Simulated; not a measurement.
# RuSe (Pm-3m): settings compared

The runs below take RuSe through single point, with PBE+U, PBEsol+U.

Everything below comes from runs of the program. Logs are shortened: lines on timing, memory, paths and dates and some standing lists are left out, and cuts for length are marked.

### Step 1. Starting point

It takes space group Pm-3m (No. 221, cubic). The conventional cell has a = 3.188 Å, b = 3.188 Å, c = 3.188 Å, α = 90.00°, β = 90.00°, γ = 90.00°. Ru (site symmetry m-3m) is surrounded by 8 Se at 2.76 Å. Se (site symmetry m-3m) is surrounded by 8 Ru at 2.76 Å.

The cell comes from a database or a generator and needn't be the stable form of this composition.

### Step 2. Single point, PBE+U, collinear spin, ferromagnetic start

The input, input.yaml:

```yaml
crystal:
  lattice:
    - [3.18769231, 0.0, 0.0]
    - [0.0, 3.18769231, 0.0]
    - [0.0, 0.0, 3.18769231]
  atoms:
    - { symbol: Ru, position: [0.0, 0.0, 0.0], spin: 3.0 }
    - { symbol: Se, position: [0.5, 0.5, 0.5] }
hamiltonian:
  xc: pbe
  pseudopotentials: { kind: paw }
  hubbard: { sites: [{ species: Ru, l: d, u_eff: 6.0 }] }
magnetization:
  spin_polarized: true
  initial_magnetization: 3.0
  spin_locking: { lock_magnetization: hard }
kpoints:
  mp_grid: { grid: [6, 6, 6] }
scf:
  occupations: { method: gaussian, width: 0.05 }
output:
  forces: true
  stress: true
  eigenvalues: true
```

Potentials or basis: built-in PAW.

Launch:

```bash
> dft run input.yaml --threads 2 --pin off --max-ram 5632MiB --backend cpu --events-out ev --progress --plain --runs-dir out
```

Log:

```text
Warning: output.stress: scf.convergence.dr2_threshold = 1e-7 eV (the SCF's general default) is looser than the 2e-10 eV advised for a printed stress (1e-10 eV for each atom of the cell: 2). What an SCF threshold leaves in a stress goes as its square root, and in the free energy as the threshold itself, and one threshold admits the most on a small cell: of the crystals measured, under no hybrid functional and no lock of the moments, on runs that ended without the residual-converged pass, on stresses that held no estimate of that error, the worst erred by over 100 MPa in a component at 1e-7 eV an atom and by under 5 at 1e-10. Set scf.convergence.dr2_threshold to 2e-10 eV or tighter. The threshold is an SCF's pass mark: one that does not reach it within its budget of iterations ends unconverged, or closes short of it on a stop that the run arms, and scf.convergence.dr2_threshold's page says what that costs each kind of run
Warning: RAYON_NUM_THREADS=2 ignored (pool sized by the plan → 2); use --threads N
Ru: projections on atomic orbitals take those of the free atom [Ar 3d10] 4s2 4p6 4d7 5s1, of charge +0.00 (hamiltonian.pseudopotentials.projection_atoms); the dataset's partial waves leave at most 8.1e-6 of an orbital's norm unspanned inside its sphere
Se: projections on atomic orbitals take those of the free atom [Ar] 3d10 4s2 4p4, of charge +0.00 (hamiltonian.pseudopotentials.projection_atoms); the dataset's partial waves leave at most 2.3e-6 of an orbital's norm unspanned inside its sphere
Engine: dft, aarch64-unknown-linux-gnu
Pseudopotentials: kind: paw
Pseudopotential: Ru, paw, valence charge 16, recommended cutoff 420 eV (normal), Ru.paw
Pseudopotential: Se, paw, valence charge 16, recommended cutoff 420 eV (normal), Se.paw
Functional definition: PBE
  parameter kappa = 0.804
  parameter beta = 0.06672455060314922
  exchange = pbe_x(kappa = kappa, mu = beta*pi^2/3)
  correlation = pbe_c(beta = beta)
Crystal: 2 atoms, lattice volume = 32.391 Å³
Basis set: ecut = 420 eV, 619 PW (Γ), exchange–correlation on 48×48×48 points (8 copies of the dense FFT grid, shifted against one another)
Bands: 22, of which v1, the nominal top of the filled ones, is band 16 counted from 1 (15 counted from 0)
Symmetry: 48 space group operations
Space group: Pm-3m (ITA 221), of the structure as read, at distance tolerance 3.2e-5 Å
Magnetic group: BNS 221.92 (UNI 1594), of the structure as read, at distance tolerance 3.2e-5 Å
k-points: 20 of 216
Non-local potential: Ru, projectors of the file, l = 0: 3, l = 1: 2, l = 2: 2, l = 3: 1
Non-local potential: Se, projectors of the file, l = 0: 2, l = 1: 2, l = 2: 3, l = 3: 1
PAW form: soft (Blöchl's): semilocal exchange-correlation on the pseudo side does not see the compensation charge
PAW one-centre angular grid: Ru, 590 points (default); XC on 64 Gauss nodes
PAW one-centre angular grid: Se, 590 points (default); XC on 64 Gauss nodes
Initial density: superposition of atomic densities (chi_scale 0.1, normalization cell)
Starting moments: Σ|m| = 3 μB on 1 of 2 sites
Initial wavefunctions: pseudopotential atomic-orbital guess
Functional: x = pbe(κ = 0.804, μ = 0.2195149727645171), c = pbe(β = 0.06672455060314922)
SCF iter   1: F=—  HF=-11341.652645 eV  |F-HF|=—  |Δ(HF+E_count)|=         —  Δρ=4.73e-2 (↑4.73e-2 ↓3.27e-2)  dr2=1.47e0  dr2_m=2.76e-1  M=3.000 μB ∫|m|=3.008 μB  β_m=0.30  ethr=3.10e-3  ⟨swp⟩=5.7  Hψ=3776  notcnv=0
preconditioner: auto → none  [insulator: Δε(μ)=0.065 eV  Ē_g=10.631 eV  σ=0.050 eV  W_gap=0.59  n_scr=6 (ndim 8)  ℏωp=24.4 eV  f_vac=0.000  D(μ)=4.13/eV (n_scr^D=56)  ε∞_Penn≈6.3]
SCF iter   2: F=—  HF=-11341.502706 eV  |F-HF|=—  |Δ(HF+E_count)|=   1.50e-1  Δρ=3.20e-2 (↑1.43e-2 ↓3.20e-2)  dr2=8.93e-2  dr2_m=1.48e-1  M=3.000 μB ∫|m|=3.012 μB  β_m=0.32  ethr=3.10e-3  ⟨swp⟩=2.2  Hψ=1570  notcnv=0  defer=47
SCF iter   3: F=—  HF=-11341.643997 eV  |F-HF|=—  |Δ(HF+E_count)|=   1.41e-1  Δρ=2.42e-2 (↑1.45e-2 ↓2.42e-2)  dr2=3.96e-2  dr2_m=9.20e-2  M=3.000 μB ∫|m|=3.011 μB  β_m=0.29  ethr=2.79e-4  ⟨swp⟩=2.4  Hψ=1561  notcnv=0  defer=49
SCF iter   4: F=—  HF=-11341.889513 eV  |F-HF|=—  |Δ(HF+E_count)|=   2.46e-1  Δρ=1.94e-2 (↑7.95e-3 ↓1.94e-2)  dr2=1.80e-2  dr2_m=4.66e-2  M=3.000 μB ∫|m|=3.010 μB  β_m=0.47  ethr=1.24e-4  ⟨swp⟩=2.4  Hψ=1601  notcnv=0  defer=52
SCF iter   5: F=—  HF=-11342.179361 eV  |F-HF|=—  |Δ(HF+E_count)|=   2.90e-1  Δρ=7.99e-3 (↑5.52e-3 ↓7.99e-3)  dr2=1.33e-2  dr2_m=1.07e-2  M=3.000 μB ∫|m|=3.005 μB  β_m=0.69  ethr=5.63e-5  ⟨swp⟩=2.0  Hψ=1854  notcnv=0  defer=52
SCF iter   6: F=—  HF=-11342.248229 eV  |F-HF|=—  |Δ(HF+E_count)|=   6.89e-2  Δρ=7.33e-3 (↑1.14e-3 ↓7.33e-3)  dr2=3.79e-2  dr2_m=3.29e-3  M=3.000 μB ∫|m|=3.005 μB  β_m=0.58  ethr=4.15e-5  ⟨swp⟩=2.0  Hψ=1905  notcnv=0  defer=53
SCF iter   7: F=—  HF=-11342.244644 eV  |F-HF|=—  |Δ(HF+E_count)|=   3.59e-3  Δρ=5.04e-3 (↑4.54e-4 ↓5.04e-3)  dr2=1.58e-2  dr2_m=1.83e-3  M=3.000 μB ∫|m|=3.005 μB  β_m=0.79  ethr=4.15e-5  ⟨swp⟩=1.9  Hψ=1155  notcnv=0  defer=53
SCF iter   8: F=—  HF=-11342.243722 eV  |F-HF|=—  |Δ(HF+E_count)|=   9.21e-4  Δρ=1.80e-3 (↑2.99e-4 ↓1.80e-3)  dr2=1.47e-3  dr2_m=2.98e-4  M=3.000 μB ∫|m|=3.006 μB  β_m=0.84  ethr=4.15e-5  ⟨swp⟩=1.6  Hψ=988  notcnv=0  defer=53
SCF iter   9: F=—  HF=-11342.243720 eV  |F-HF|=—  |Δ(HF+E_count)|=   2.19e-6  Δρ=8.02e-4 (↑8.51e-5 ↓8.02e-4)  dr2=2.64e-4  dr2_m=5.58e-5  M=3.000 μB ∫|m|=3.006 μB  β_m=0.92  ethr=4.60e-6  ⟨swp⟩=1.5  Hψ=915  notcnv=0  defer=53
SCF iter  10: F=—  HF=-11342.243758 eV  |F-HF|=—  |Δ(HF+E_count)|=   3.77e-5  Δρ=1.28e-4 (↑4.12e-5 ↓1.28e-4)  dr2=3.60e-6  dr2_m=1.55e-6  M=3.000 μB ∫|m|=3.006 μB  β_m=0.84  ethr=8.26e-7  ⟨swp⟩=1.9  Hψ=1041  notcnv=0  defer=53
[... 59 lines left out ...]
SCF iter   3: F=—  HF=-11342.328872 eV  |F-HF|=—  |Δ(HF+E_count)|=   4.93e-3  Δρ=5.94e-4 (↑5.94e-4 ↓4.54e-4)  dr2=1.80e-4  dr2_m=1.25e-5  M=3.000 μB ∫|m|=3.007 μB  ethr=3.13e-6  ⟨swp⟩=1.0  Hψ=6022  notcnv=0
SCF iter   4: F=—  HF=-11342.328835 eV  |F-HF|=—  |Δ(HF+E_count)|=   3.64e-5  Δρ=8.85e-5 (↑2.95e-5 ↓8.85e-5)  dr2=2.83e-6  dr2_m=4.67e-7  M=3.000 μB ∫|m|=3.007 μB  ethr=6.63e-7  ⟨swp⟩=1.1  Hψ=4453  notcnv=0
an SCF from an earlier converged SCF that another search, or another magnetic order, replaced, along what its orbitals showed of its open shells (or to have them read), with 40 of the crystal's symmetry operations given up (44 k-points in place of 20), reached no lower state that the run goes on to. This is no proof of a minimum
Symmetry: 2 space group operations
k-points: 112 of 216
iter 1 solved again at ethr=1.48e-10 eV; its pass at ethr=3.13e-6 eV (dr2=4.73e-8 eV) is discarded
SCF iter   1: F=—  HF=-11342.328842 eV  |F-HF|=—  |Δ(HF+E_count)|=         —  Δρ=2.19e-6 (↑2.19e-6 ↓1.90e-6)  dr2=4.48e-10  dr2_m=9.89e-10  M=3.000 μB ∫|m|=3.006 μB  ethr=1.48e-10  ⟨swp⟩=1.2  Hψ=49266  notcnv=0
SCF iter   2: F=—  HF=-11342.327323 eV  |F-HF|=—  |Δ(HF+E_count)|=   1.52e-3  Δρ=4.99e-4 (↑4.02e-4 ↓4.99e-4)  dr2=1.34e-4  dr2_m=4.12e-6  M=3.000 μB ∫|m|=3.006 μB  ethr=3.13e-6  ⟨swp⟩=1.0  Hψ=23420  notcnv=0
SCF iter   3: F=—  HF=-11342.328836 eV  |F-HF|=—  |Δ(HF+E_count)|=   1.51e-3  Δρ=4.37e-5 (↑1.86e-5 ↓4.37e-5)  dr2=3.92e-7  dr2_m=1.58e-7  M=3.000 μB ∫|m|=3.006 μB  ethr=9.37e-7  ⟨swp⟩=1.0  Hψ=10781  notcnv=0
SCF iter   4: F=-11342.328842 eV  HF=-11342.328842 eV  |F-HF|=2.16e-10  |Δ(HF+E_count)|=   6.56e-6  Δρ=1.09e-6 (↑5.63e-7 ↓1.09e-6)  dr2=1.88e-10  dr2_m=1.08e-10  M=3.000 μB ∫|m|=3.006 μB  ethr=3.13e-10  ⟨swp⟩=1.0  Hψ=10752  notcnv=0
SCF 8 converged in 4 iterations: F = -11342.328842 eV  dr2 = 1.88e-10
an SCF along what the orbitals of the run's state read of its open shells (or to have them read: on a GPU, or by another smearing), with 46 of the crystal's symmetry operations given up (112 k-points in place of 20), reached no lower state that the run goes on to. This is no proof of a minimum
SCF converged after 2 iterations
Stability not told: the lowest value that the SCF's own minimisation read on its close, 8.5e-2 (residual 9.7e-4), is positive but too near zero to vouch for directions that it does not look along: no lower mode is shown, and none is ruled out
Magnetization: 3.0000 μB (17.5000 up, 14.5000 down)
Absolute magnetization: 3.0008 μB (∫|ρ↑−ρ↓|, with the PAW one-centre terms)
Spin contamination: 0.0967 ħ² per cell (⟨S²⟩ above its minimum at these occupations)
Per-site moments (μB) at R_I (Å): [(2.5620213237195095, 1.138756789462174), (0.134264930188984, 1.138756789462174)]
Free energy (F): -11342.328842 eV
Harris-Foulkes:  -11342.328842 eV  (|F-HF|=1.29e-9)
Internal energy: -11342.326533 eV  (E = F + TS)
E sigma→0 (E₀):  -11342.327687 eV
Entropy (-TS):   -0.002309 eV (-1.155 meV/atom)
Fermi energy:    17.605008 (↑ 18.461307, ↓ 16.748709) eV
--- Per-component energies (eV) ---
  E_band       = -398.361391
  E_kinetic    = 639.628991
  E_local      = -3289.689139  (includes V_loc(G=0)·N_el)
  E_nonlocal   = -243.787098
  E_hartree    = 1428.858261
  E_xc         = -295.475669
  E_vxc        = -338.212905  (∫ρ·V_xc dr)
  E_hubbard    = 2.171600  (on-site DFT+U / exact-exchange correction)
  E_vhub       = -16.664792  (the Hubbard potential's part of the band-sum identity)
  E_paw        = -5375.552577  (= ΣΔE_a)
  E_vpaw       = -7.352544  (= ΣTr[D̂ρ^β])
  E_aug_tail   = -0.000724  (compensation charges beyond the density's cutoff)
  E_ewald      = -4208.480178
  E_smearing   = -0.002309  (= −TS)
  E_closure    = -0.000000  (closes the sum)
  Σ components = -11342.328842   (vs F -11342.328842, Δ=0.00e0)
--- Forces (eV/Å), atoms counted from 1 ---
  atom   1  Ru     0.00000000     0.00000000     0.00000000
  atom   2  Se     0.00000000     0.00000000     0.00000000
  max |Σ_I F_I| component: 0.00e0 eV/Å
--- Stress (GPa, compression-positive) ---
       27.709439       0.000000       0.000071
        0.000000      32.022530       0.000000
        0.000027       0.000000      27.709358
  P = ⅓ Tr σ = 29.1471 GPa (291.471 kbar)
--- Band table (eV; the first three rows and the last of 160) ---
  k-point 0 ↑: bands = ["-55.8736", "-30.4350", "-30.4324", "-30.4303", "-30.4289", "-30.4289", "-26.0401", "-26.0400", "-25.7578", "1.8257", "10.1794", "10.6817", "12.7885", "12.7886", "12.9718", "16.2153", "16.2153", "16.2298", "19.8991", "26.0918", "26.2765", "34.1473"]
  k-point 1 ↑: bands = ["-55.8723", "-30.4340", "-30.4328", "-30.4296", "-30.4294", "-30.4287", "-26.0667", "-26.0376", "-25.7554", "2.1385", "10.2037", "10.7723", "12.2190", "12.3829", "12.8239", "14.7524", "17.0980", "17.1012", "21.3505", "25.5579", "27.3425", "30.8227"]
  k-point 2 ↑: bands = ["-55.8721", "-30.4342", "-30.4319", "-30.4304", "-30.4285", "-30.4274", "-26.1169", "-26.0325", "-25.7501", "2.9140", "9.4253", "10.9331", "11.4340", "11.5854", "12.8959", "14.2361", "18.6969", "18.7074", "22.5384", "24.3808", "27.6091", "27.6371"]
  k-point 79 ↓: bands = ["-53.9246", "-30.4042", "-30.4042", "-30.4012", "-30.3951", "-30.3918", "-24.0111", "-24.0111", "-23.8799", "5.8007", "11.1703", "12.0403", "12.0403", "15.8672", "18.1766", "20.4988", "20.4988", "20.5704", "22.3910", "22.6841", "22.6841", "26.6202"]
Occupation matrices written to <dir>
```

Wall time 90 s (2 threads of Arm Neoverse V1, shared host); peak memory 0.74 GiB.

The run converged, but a check on its numbers failed (symmetry, net force, bounds or a known fault of this set-up), so they aren't taken as properties of the crystal.

Caveat: the magnetic or orbital state may not be the lowest; the result breaks the symmetry of the cell; the pressure on the cell as given is tens of GPa; the total moment is fixed, so each spin has its own Fermi level; the thresholds are loose for stress.

### Step 3. Single point, PBE+U, collinear spin, program default start

input.yaml: that of step 2 with these lines changed.

```diff
@@ -6,3 +6,3 @@
   atoms:
-    - { symbol: Ru, position: [0.0, 0.0, 0.0], spin: 3.0 }
+    - { symbol: Ru, position: [0.0, 0.0, 0.0] }
     - { symbol: Se, position: [0.5, 0.5, 0.5] }
@@ -14,4 +14,2 @@
   spin_polarized: true
-  initial_magnetization: 3.0
-  spin_locking: { lock_magnetization: hard }
 kpoints:
@@ -24 +22,5 @@
   eigenvalues: true
+  write_density: true
+  write_potential: true
+  elf: true
+  volumetric_format: npy
```

Potentials or basis: built-in PAW.

Launch:

```bash
> dft run input.yaml --threads 2 --pin off --max-ram 5632MiB --backend cpu --events-out ev --progress --plain --runs-dir out
```

Wall time 15 s (2 threads of Arm Neoverse V1, shared host); peak memory 0.47 GiB.

It converged, with:

- Free energy: -11343.1258 eV
- Pressure: 21.1 GPa
- Band gap on the k mesh: none (metal or under the smearing width)
- Net moment: 2.03 μB per cell
- Absolute moment: 2.70 μB per cell
- Site moments: Ru +2.14; Se -0.30 μB

Levels at points of the mesh, in eV from the Fermi level:
Spin up:
```csv
k point,band 14,band 15,band 16,band 17,band 18,band 19,band 20,band 21
"(0.00, 0.00, 0.00)",-4.19,-4.19,-1.29,-1.29,-1.29,2.46,8.80,8.80
"(0.00, 0.00, -0.50)",-5.97,-4.04,-2.29,2.21,2.21,5.52,6.30,8.71
"(0.00, -0.50, -0.50)",-5.11,-5.11,-3.47,-2.86,0.43,2.47,10.36,10.36
"(-0.50, -0.50, -0.50)",-2.79,-2.79,1.16,1.16,1.16,2.56,2.56,2.56
```
Spin down:
| k point | band 12 | band 13 | band 14 | band 15 | band 16 | band 17 | band 18 | band 19 |
| --- | --- | --- | --- | --- | --- | --- | --- | --- |
| (0.00, 0.00, 0.00) | -5.81 | -1.49 | -1.49 | -1.49 | 2.64 | 2.64 | 2.64 | 2.98 |
| (0.00, 0.00, -0.50) | -5.19 | -2.06 | -2.06 | -1.43 | 2.86 | 4.78 | 4.78 | 5.76 |
| (0.00, -0.50, -0.50) | -5.80 | -5.13 | -1.78 | 0.09 | 1.46 | 1.46 | 2.10 | 3.35 |
| (-0.50, -0.50, -0.50) | -5.81 | -5.81 | -1.72 | -1.72 | 2.91 | 2.91 | 2.91 | 5.07 |

Eigenvalues of the final occupation matrices:
```
  site  spin  trace               eigenvalues
site 1     1   4.74  0.92 0.92 0.92 0.98 0.98
site 1     2   2.41  0.15 0.15 0.15 0.97 0.97
```

Caveat: the magnetic or orbital state may not be the lowest. The state reached can hang on the start; a lower one may exist.

### Step 4. Single point, PBEsol+U, collinear spin, program default start

input.yaml: that of step 3 with these lines changed.

```diff
@@ -9,7 +9,9 @@
 hamiltonian:
-  xc: pbe
+  xc: pbesol
   pseudopotentials: { kind: paw }
-  hubbard: { sites: [{ species: Ru, l: d, u_eff: 6.0 }] }
+  hubbard: { sites: [{ species: Ru, l: d, u_eff: 3.0 }] }
 magnetization:
   spin_polarized: true
+  initial_magnetization: 0.0
+  spin_locking: { lock_magnetization: hard }
 kpoints:
@@ -22,5 +24 @@
   eigenvalues: true
-  write_density: true
-  write_potential: true
-  elf: true
-  volumetric_format: npy
```

Launch:

```bash
> dft run input.yaml --threads 2 --pin off --max-ram 5632MiB --backend cpu --events-out ev --progress --plain --runs-dir out
```

Wall time 11 s (2 threads of Arm Neoverse V1, shared host); peak memory 0.44 GiB.

The run converged. Its results:

| Quantity | Value |
| --- | --- |
| Free energy | -11237.2878 eV |
| Pressure | -16.4 GPa |
| Net moment | 0.00 μB per cell |
| Absolute moment | 0.00 μB per cell |

Eigenvalues of the final occupation matrices:
| site | spin | trace | eigenvalues |
| --- | --- | --- | --- |
| site 1 | 1 | 3.74 | 0.73 0.73 0.76 0.76 0.76 |
| site 1 | 2 | 3.74 | 0.73 0.73 0.76 0.76 0.76 |

Caveat: the magnetic or orbital state may not be the lowest; the total moment is fixed, so each spin has its own Fermi level; the PAW data sets come from PBE, with cores solved anew for the run's functional, which leaves a small shift of forces and pressure; the thresholds are loose for stress. The state reached can hang on the start; a lower one may exist.
